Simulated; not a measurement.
# AsP: the cost of one run

Program: an electronic-structure code. Level of theory: DFT PBE, scalar-relativistic, plane waves, PAW. These are calculated values, not measurements.

## (1) The starting structure

Symmetry: P2_1/m, No. 11, monoclinic system. Conventional cell: a = 4.228 Å, b = 3.592 Å, c = 5.474 Å, α = 90.00°, β = 100.19°, γ = 90.00°. Around P (site symmetry m) lie 2 P at 2.33 Å and 1 As at 2.43 Å. As (site symmetry m) has 1 P at 2.43 Å and 2 As at 2.53 Å as nearest neighbours.

Coordinates:

```
P As
1.0
     4.22803    0.00000    0.00000
     0.00000    3.59185    0.00000
    -0.96862    0.00000    5.38764
P As
2 2
Direct
  0.17772 0.25000 0.52307
  0.82228 0.75000 0.47693
  0.28645 0.25000 0.97403
  0.71355 0.75000 0.02597
```

The start is the relaxed end of an invented cell (made as: 5-, 6-connected net, elements by coordination (P1, No. 1)), taken up again for a closer look.

## (2) A first look at the guess

The input, input.yaml:

```yaml
crystal:
  lattice:
    - [4.2280293, 0.0, 0.0]
    - [0.0, 3.5918469, 0.0]
    - [-0.9686217, 0.0, 5.3876359]
  atoms:
    - { symbol: P, position: [0.177718, 0.25, 0.523071] }
    - { symbol: P, position: [0.822282, 0.75, 0.476929] }
    - { symbol: As, position: [0.286453, 0.25, 0.974027] }
    - { symbol: As, position: [0.713547, 0.75, 0.025973] }
basis:
  ecutwfc: 420
kpoints:
  mp_grid: { grid: [4, 6, 4] }
hamiltonian:
  xc: pbe
scf:
  occupations: { method: gaussian, width: 0.1 }
  lower_state_search: "off"
output:
  forces: true
  stress: true
  eigenvalues: true
```

Started as:

```
dft run input.yaml --threads 1 --pin off --max-ram 3072MiB --backend cpu --events-out ev --progress --plain --runs-dir out
```

**Question.** How long does this run take on 1 thread of Arm Neoverse V1, shared host, and how much memory does it need?

About 5.1 s, with a peak of 0.35 GiB.
